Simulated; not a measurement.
**F on a two-dimensional sheet of WS₂ of the 1T type: a line through a two-coordinate scan**

Aim: follow the energy of F on a two-dimensional sheet of WS₂ of the 1T type (3 atoms of substrate and one adsorbate in a 1 × 1 cell) along one coordinate, height of F4 above the plane of S2, with the other held at position of F4 along the long diagonal of the hexagonal surface cell, from above S2 = 0.00 Å.

Method: DFT PBE+D3(BJ), scalar-relativistic, plane waves, PAW.

30 further runs of the same task are left out: 1 that didn't finish, 29 set aside as unsound or not needed. Runs told in other sessions of the task aren't counted.

## Step 1: The structure to begin with

It takes space group P3m1 (No. 156, trigonal). The conventional cell has a = 3.169 Å, b = 3.169 Å, c = 20.186 Å, α = 90.00°, β = 90.00°, γ = 120.00°. W (site symmetry 3m) is surrounded by 6 S at 2.43 Å. S (site symmetry 3m) has 1 F at 1.25 Å in its first shell of neighbours. S (site symmetry 3m) has 3 W at 2.43 Å in its first shell of neighbours. F (site symmetry 3m) has 1 S at 1.25 Å in its first shell of neighbours.

As a file:

```cif
data_structure
_symmetry_space_group_name_H-M 'P 1'
_symmetry_Int_Tables_number 1
_cell_length_a 3.1687
_cell_length_b 3.1687
_cell_length_c 20.1857
_cell_angle_alpha 90.000
_cell_angle_beta 90.000
_cell_angle_gamma 120.000
_cell_volume 175.52
loop_
_atom_site_label
_atom_site_type_symbol
_atom_site_fract_x
_atom_site_fract_y
_atom_site_fract_z
_atom_site_occupancy
W1 W 0.00000 0.00000 0.27707 1
S1 S 0.33333 0.66667 0.35598 1
S2 S 0.66667 0.33333 0.19816 1
F1 F 0.33333 0.66667 0.41791 1
```

This is the geometry of the first run shown, built on a cell relaxed beforehand with the same method.

## Step 2: What is varied

Atoms count from 1 in the order of the input.

F is moved along a line over the surface and along the normal, above a rigid substrate.

The axes are (1) position of F4 along the long diagonal of the hexagonal surface cell, from above S2: 9 values from 0.00 to 4.88 Å, periodic; (2) height of F4 above the plane of S2: 8 values from −0.30 to 3.37 Å.

Nothing else is relaxed. Points are written as (first, second).

## Step 3: The run at (0.00 Å, 1.25 Å)

A dipole layer in the vacuum cancels the field that periodic copies would set up if the slab's two faces differ.

Contents of input.yaml:

```yaml
crystal:
  lattice:
    - [3.1686762138, 0.0, 0.0]
    - [-1.5843381069, 2.7441540975, 0.0]
    - [0.0, 0.0, 20.185733889]
  atoms:
    - { symbol: W, position: [0.0, 0.0, 0.2770702802] }
    - { symbol: S, position: [0.3333333333, 0.6666666667, 0.3559808094] }
    - { symbol: S, position: [0.6666666667, 0.3333333333, 0.1981597509] }
    - { symbol: F, position: [0.3333333333, 0.6666666667, 0.4179057316], spin: 1.0 }
basis:
  ecutwfc: 420
kpoints:
  mp_grid: { grid: [9, 9, 1] }
hamiltonian:
  xc: pbe
  pseudopotentials: { kind: paw, paw: { folder: soft_1 } }
  dispersion: d3bj
scf:
  occupations: { method: gaussian, width: 0.1 }
output:
  forces: true
  eigenvalues: true
  populations: true
magnetization:
  spin_polarized: true
efield:
  axis: 3
  dipole_correction: true
  ramp_width: 0.04
```

Command:

```
$ dft run input.yaml --threads 1 --pin off --max-ram 3072MiB --backend cpu --events-out ev --progress --plain --runs-dir out
```

Standard output, shortened:

```text
Warning: RAYON_NUM_THREADS=1 ignored (pool sized by the plan → 1); use --threads N
[...]
Pseudopotentials: kind: paw
Pseudopotential: W, paw, valence charge 14, recommended cutoff 420 eV (normal), <dir>
Pseudopotential: S, paw, valence charge 6, recommended cutoff 420 eV (normal), <dir>
Pseudopotential: F, paw, valence charge 7, recommended cutoff 420 eV (normal), <dir>
Functional definition: PBE
[...]
Crystal: 4 atoms, lattice volume = 175.522 Å³
Basis set: ecut = 420 eV, 3415 PW (Γ), exchange–correlation on 48×48×270 points (8 copies of the dense FFT grid, shifted against one another)
Bands: 21, of which v1, the nominal top of the filled ones, is band 17 counted from 1 (16 counted from 0)
Symmetry: 6 space group operations
k-points: 12 of 81 (time reversal used)
[...]
Starting moments: Σ|m| = 1 μB on 1 of 4 sites
[...]
SCF iter   1: F=—  HF=-12993.526068 eV  |F-HF|=—  |Δ(HF+E_count)|=         —  Δρ=3.65e-2 (↑2.81e-2 ↓3.65e-2)  dr2=1.02e1  dr2_m=1.13e0  M=0.014 μB ∫|m|=0.111 μB  β_m=0.30  ethr=3.10e-3  p=0.000 e·Å  D=1.61e-7 V/Å  ΔV_dip=-0.00 eV  dr2_dipole=2.34e0  V_vac-E_F(+/−)=5.19/5.19 eV  ⟨swp⟩=10.2 [...]
spin=Collinear: LDOS preconditioning applied to the charge; magnetization (m = ρ↑ − ρ↓) channel mixes plain (no charge-response kernel on spin).
density mixer auto → msr1: a metal under ldos (density of states about μ 1.67 of a free-electron gas's, 12 screened modes)
[...]
SCF iter  29: F=-12994.312295 eV  HF=-12994.312295 eV  |F-HF|=7.97e-10  |Δ(HF+E_count)|=   1.29e-9  Δρ=6.34e-8 (↑6.34e-8 ↓6.23e-8)  dr2=5.95e-10  dr2_m=1.76e-12  M=0.000 μB ∫|m|=0.000 μB  ethr=2.73e-11  p=0.178 e·Å  D=1.83e-1 V/Å  ΔV_dip=-3.70 eV  dr2_dipole=3.91e-10  [...]
WARN: the starting moments were not kept: the SCF closed with an absolute magnetisation of 2.3e-6 μB, where they sum to 1 μB in size (1 site). That is at most 0.1 of that sum. Measured as dr2_m measures the in/out step, that magnetisation stands 4.8e-13 eV from none, at or under the [...]
SCF converged after 29 iterations
Magnetization: 0.0000 μB (16.5000 up, 16.5000 down)
Absolute magnetization: 0.0000 μB (∫|ρ↑−ρ↓|, with the PAW one-centre terms)
Spin contamination: 0.0000 ħ² per cell (⟨S²⟩ above its minimum at these occupations)
Per-site moments (μB) at R_I (Å): [(7.790983383917223e-7, 1.0006047297706897), (3.612190671215561e-8, 0.5156250002583195), (-2.2599391350825265e-7, 1.0006047303174659), (-2.560759689315928e-8, 0.5156250002583195)]
Free energy (F): -12994.312295 eV
[...]
E sigma→0 (E₀):  -12994.304635 eV
Entropy (-TS):   -0.015320 eV (-3.830 meV/atom)
Fermi energy:    2.356887 eV
Dipole field:    D = 0.183118 V/Å  (p = 0.177624 e·Å, saw-weighted, corrected)
Work function:   Φ+ = 1.3210 eV   Φ− = 5.0176 eV
Levels:          The Fermi level and band energies are counted from a zero that moves with the ramp; work functions are not
[...]
--- Forces (eV/Å), atoms counted from 1 ---
  atom   1  W      0.00000000    -0.00000000     1.86984008
  atom   2  S      0.00000000    -0.00000000   -34.36424762
  atom   3  S      0.00000000    -0.00000000    -0.44471555
  atom   4  F     -0.00000000    -0.00000000    32.93894327
[...]
--- Band table (eV; the first three rows and the last of 24) ---
[... band rows left out ...]
[...]
--- Löwdin populations: 4 sites ---
  site symbol       q [e]    m [muB]
     0      W     13.6798     0.0000
     1      S      5.3612     0.0000
     2      S      6.1272    -0.0000
     3      F      7.3793     0.0000
  spilling = 0.013713 (of n_electrons = 33.000000)
```

Wall time 49 s (1 thread of Arm Neoverse N1, shared host); peak memory 0.4 GiB.

Read from this run: work function 1.32 eV (top face), 5.02 eV (bottom face); dipole along +c 0.178 e·Å per cell.

## Step 4: Point (0.00 Å, 1.77 Å)

Edit input.yaml of step 3 so:

```diff
@@ -9,3 +9,3 @@
     - { symbol: S, position: [0.6666666667, 0.3333333333, 0.1981597509] }
-    - { symbol: F, position: [0.3333333333, 0.6666666667, 0.4179057316], spin: 1.0 }
+    - { symbol: F, position: [0.3333333333, 0.6666666667, 0.4436664992], spin: 1.0 }
 basis:
```

Command:

```
$ dft run input.yaml --threads 1 --pin off --max-ram 3072MiB --backend cpu --events-out ev --progress --plain --runs-dir out
```

Standard output, shortened:

```text
Warning: RAYON_NUM_THREADS=1 ignored (pool sized by the plan → 1); use --threads N
[...]
[... 5 set-up lines as earlier in the session ...]
[...]
Crystal: 4 atoms, lattice volume = 175.522 Å³
Basis set: ecut = 420 eV, 3415 PW (Γ), exchange–correlation on 48×48×270 points (8 copies of the dense FFT grid, shifted against one another)
Bands: 21, of which v1, the nominal top of the filled ones, is band 17 counted from 1 (16 counted from 0)
[... 1 set-up line as earlier in the session ...]
k-points: 12 of 81 (time reversal used)
[...]
Starting moments: Σ|m| = 1 μB on 1 of 4 sites
[...]
WARN: the starting moments were not kept: the SCF closed with an absolute magnetisation of 4.3e-6 μB, where they sum to 1 μB in size (1 site). That is at most 0.1 of that sum. Measured as dr2_m measures the in/out step, that magnetisation stands 4.8e-12 eV from none, at or under the [...]
Per-site moments (μB) at R_I (Å): [(1.0576821072047347e-6, 1.0006047297706897), (5.492012126668252e-7, 0.7301250000726837), (1.9086032416823632e-7, 1.0006047303174659), (8.904045208836253e-7, 0.7301250000726837)]
Free energy (F): -12998.975534 eV
[...]
E sigma→0 (E₀):  -12998.967335 eV
Entropy (-TS):   -0.016398 eV (-4.099 meV/atom)
Fermi energy:    -0.352769 eV
Dipole field:    D = -0.124154 V/Å  (p = -0.120429 e·Å, saw-weighted, corrected)
Work function:   Φ+ = 7.5311 eV   Φ− = 5.0249 eV
Levels:          The Fermi level and band energies are counted from a zero that moves with the ramp; work functions are not
[...]
--- Forces (eV/Å), atoms counted from 1 ---
  atom   1  W     -0.00000000    -0.00000000     1.19087028
  atom   2  S      0.00000000     0.00000000     0.01838014
  atom   3  S      0.00000000    -0.00000000    -0.28353010
  atom   4  F      0.00000000     0.00000000    -0.92570448
[...]
--- Band table (eV; the first three rows and the last of 24) ---
[... band rows left out ...]
[...]
--- Löwdin populations: 4 sites ---
  site symbol       q [e]    m [muB]
     0      W     13.6087     0.0000
     1      S      5.5947     0.0000
     2      S      6.1097     0.0000
     3      F      7.3625     0.0000
  spilling = 0.009831 (of n_electrons = 33.000000)
```

Run time: 28 s. Hardware: 1 thread of Arm Neoverse N1, shared host; peak memory 0.41 GiB.

Read from this run: work function 7.53 eV (top face), 5.02 eV (bottom face); dipole along +c -0.120 e·Å per cell.

## Step 5: The run at (0.00 Å, 2.17 Å)

Edit input.yaml of step 4 so:

```diff
@@ -9,3 +9,3 @@
     - { symbol: S, position: [0.6666666667, 0.3333333333, 0.1981597509] }
-    - { symbol: F, position: [0.3333333333, 0.6666666667, 0.4436664992], spin: 1.0 }
+    - { symbol: F, position: [0.3333333333, 0.6666666667, 0.4634824743], spin: 1.0 }
 basis:
```

Command:

```
$ dft run input.yaml --threads 1 --pin off --max-ram 3072MiB --backend cpu --events-out ev --progress --plain --runs-dir out
```

Standard output, shortened:

```text
Warning: RAYON_NUM_THREADS=1 ignored (pool sized by the plan → 1); use --threads N
[...]
[... 5 set-up lines as earlier in the session ...]
[...]
Crystal: 4 atoms, lattice volume = 175.522 Å³
Basis set: ecut = 420 eV, 3415 PW (Γ), exchange–correlation on 48×48×270 points (8 copies of the dense FFT grid, shifted against one another)
Bands: 21, of which v1, the nominal top of the filled ones, is band 17 counted from 1 (16 counted from 0)
[... 1 set-up line as earlier in the session ...]
k-points: 12 of 81 (time reversal used)
[...]
Starting moments: Σ|m| = 1 μB on 1 of 4 sites
[...]
Free energy (F): -12998.222515 eV
[...]
E sigma→0 (E₀):  -12998.215028 eV
Entropy (-TS):   -0.014973 eV (-3.743 meV/atom)
Fermi energy:    -1.344780 eV
Dipole field:    D = -0.248421 V/Å  (p = -0.240967 e·Å, saw-weighted, corrected)
Work function:   Φ+ = 9.8891 eV   Φ− = 4.8744 eV
Levels:          The Fermi level and band energies are counted from a zero that moves with the ramp; work functions are not
[...]
--- Forces (eV/Å), atoms counted from 1 ---
  atom   1  W      0.00000000    -0.00000000     0.50758308
  atom   2  S      0.00000000     0.00000000     1.37782790
  atom   3  S      0.00000000    -0.00000000     0.00210681
  atom   4  F      0.00000000     0.00000000    -1.88756472
[...]
--- Band table (eV; the first three rows and the last of 24) ---
[... band rows left out ...]
[...]
--- Löwdin populations: 4 sites ---
  site symbol       q [e]    m [muB]
     0      W     13.5666     0.0973
     1      S      5.7663     0.1291
     2      S      6.1111     0.0042
     3      F      7.2763     0.4195
  spilling = 0.008476 (of n_electrons = 33.000000)
```

It took 28 s on 1 thread of Arm Neoverse N1, shared host; peak memory 0.4 GiB.

Read from this run: work function 9.89 eV (top face), 4.87 eV (bottom face); dipole along +c -0.241 e·Å per cell.

## Step 6: Grid point (0.00 Å, 2.67 Å)

Edit input.yaml of step 5 so:

```diff
@@ -9,3 +9,3 @@
     - { symbol: S, position: [0.6666666667, 0.3333333333, 0.1981597509] }
-    - { symbol: F, position: [0.3333333333, 0.6666666667, 0.4634824743], spin: 1.0 }
+    - { symbol: F, position: [0.3333333333, 0.6666666667, 0.4882524432], spin: 1.0 }
 basis:
```

Command:

```
$ dft run input.yaml --threads 1 --pin off --max-ram 3072MiB --backend cpu --events-out ev --progress --plain --runs-dir out
```

Standard output, shortened:

```text
Warning: RAYON_NUM_THREADS=1 ignored (pool sized by the plan → 1); use --threads N
[...]
[... 5 set-up lines as earlier in the session ...]
[...]
Crystal: 4 atoms, lattice volume = 175.522 Å³
Basis set: ecut = 420 eV, 3415 PW (Γ), exchange–correlation on 48×48×270 points (8 copies of the dense FFT grid, shifted against one another)
Bands: 21, of which v1, the nominal top of the filled ones, is band 17 counted from 1 (16 counted from 0)
[... 1 set-up line as earlier in the session ...]
k-points: 12 of 81 (time reversal used)
[...]
Starting moments: Σ|m| = 1 μB on 1 of 4 sites
[...]
Free energy (F): -12997.658696 eV
[...]
E sigma→0 (E₀):  -12997.647183 eV
Entropy (-TS):   -0.023026 eV (-5.757 meV/atom)
Fermi energy:    -1.582018 eV
Dipole field:    D = -0.275938 V/Å  (p = -0.267659 e·Å, saw-weighted, corrected)
Work function:   Φ+ = 10.4614 eV   Φ− = 4.8914 eV
Levels:          The Fermi level and band energies are counted from a zero that moves with the ramp; work functions are not
[...]
--- Forces (eV/Å), atoms counted from 1 ---
  atom   1  W     -0.00000000    -0.00000000     0.06400906
  atom   2  S     -0.00000000     0.00000000     0.25573911
  atom   3  S     -0.00000000    -0.00000000     0.10809910
  atom   4  F      0.00000000     0.00000000    -0.42779586
[...]
--- Band table (eV; the first three rows and the last of 24) ---
[... band rows left out ...]
[...]
--- Löwdin populations: 4 sites ---
  site symbol       q [e]    m [muB]
     0      W     13.5391    -0.0135
     1      S      5.9118     0.0044
     2      S      6.1109    -0.0042
     3      F      7.1823     0.7279
  spilling = 0.007755 (of n_electrons = 33.000000)
```

It took 27 s on 1 thread of Arm Neoverse N1, shared host; peak memory 0.41 GiB.

From the log: work function 10.46 eV (top face), 4.89 eV (bottom face); dipole along +c -0.268 e·Å per cell.

## Step 7: Point (0.00 Å, 3.37 Å)

Edit input.yaml of step 6 so:

```diff
@@ -9,3 +9,3 @@
     - { symbol: S, position: [0.6666666667, 0.3333333333, 0.1981597509] }
-    - { symbol: F, position: [0.3333333333, 0.6666666667, 0.4882524432], spin: 1.0 }
+    - { symbol: F, position: [0.3333333333, 0.6666666667, 0.5229303996], spin: 1.0 }
 basis:
```

Command:

```
$ dft run input.yaml --threads 1 --pin off --max-ram 3072MiB --backend cpu --events-out ev --progress --plain --runs-dir out
```

Standard output, shortened:

```text
Warning: RAYON_NUM_THREADS=1 ignored (pool sized by the plan → 1); use --threads N
[...]
[... 5 set-up lines as earlier in the session ...]
[...]
Crystal: 4 atoms, lattice volume = 175.522 Å³
Basis set: ecut = 420 eV, 3415 PW (Γ), exchange–correlation on 48×48×270 points (8 copies of the dense FFT grid, shifted against one another)
Bands: 21, of which v1, the nominal top of the filled ones, is band 17 counted from 1 (16 counted from 0)
[... 1 set-up line as earlier in the session ...]
k-points: 12 of 81 (time reversal used)
[...]
Starting moments: Σ|m| = 1 μB on 1 of 4 sites
[...]
Free energy (F): -12997.453794 eV
[...]
E sigma→0 (E₀):  -12997.443151 eV
Entropy (-TS):   -0.021286 eV (-5.322 meV/atom)
Fermi energy:    -1.595687 eV
Dipole field:    D = -0.273828 V/Å  (p = -0.265612 e·Å, saw-weighted, corrected)
Work function:   Φ+ = 10.4709 eV   Φ− = 4.9433 eV
Levels:          The Fermi level and band energies are counted from a zero that moves with the ramp; work functions are not
[...]
--- Forces (eV/Å), atoms counted from 1 ---
  atom   1  W      0.00000000     0.00000000     0.06080510
  atom   2  S      0.00000000     0.00000000     0.12285252
  atom   3  S     -0.00000000    -0.00000000     0.03073040
  atom   4  F      0.00000000     0.00000000    -0.21438687
[...]
--- Band table (eV; the first three rows and the last of 24) ---
[... band rows left out ...]
[...]
--- Löwdin populations: 4 sites ---
  site symbol       q [e]    m [muB]
     0      W     13.5372     0.0089
     1      S      5.9818     0.0020
     2      S      6.1123     0.0022
     3      F      7.1236     0.8627
  spilling = 0.007429 (of n_electrons = 33.000000)
```

Wall time 28 s (1 thread of Arm Neoverse N1, shared host); peak memory 0.4 GiB.

This gives work function 10.47 eV (top face), 4.94 eV (bottom face); dipole along +c -0.266 e·Å per cell.

## Step 8: What came out

| height of F4 above the plane of S2 (Å) | step | energy (eV) | slope (eV per Å) | magnetic moment (μB per cell) | work function of the top face (eV) | dipole moment (e·Å) |
| --- | --- | --- | --- | --- | --- | --- |
| 1.25 | 3 | 4.66 | −32.9 | 0.00 | 1.3 | 0.18 |
| 1.77 | 4 | 0.00 | 0.9 | 0.00 | 7.5 | −0.12 |
| 2.17 | 5 | 0.75 | 1.9 | 0.66 | 9.9 | −0.24 |
| 2.67 | 6 | 1.32 | 0.4 | 0.71 | 10.5 | −0.27 |
| 3.37 | 7 | 1.52 | 0.2 | 0.87 | 10.5 | −0.27 |

Energies count from the lowest point of the line. Slopes come from the forces (and the stress, where the cell changes), not from differences of energies.

**Reading.** Of the points computed the energy is lowest at 1.77 Å. The highest point computed, at 1.25 Å, lies 4.66 eV above the lowest. This is one cut through a surface in two coordinates; it holds the lowest point sampled, which need not be a minimum. The host is rigid and the atom is kept to this plane, so wells and barriers of the map are not those of diffusion. The runs treat W without spin-orbit coupling. Where forces pass 15 eV/Å atoms stand far too close, the PAW spheres overlap strongly and those numbers are rough.
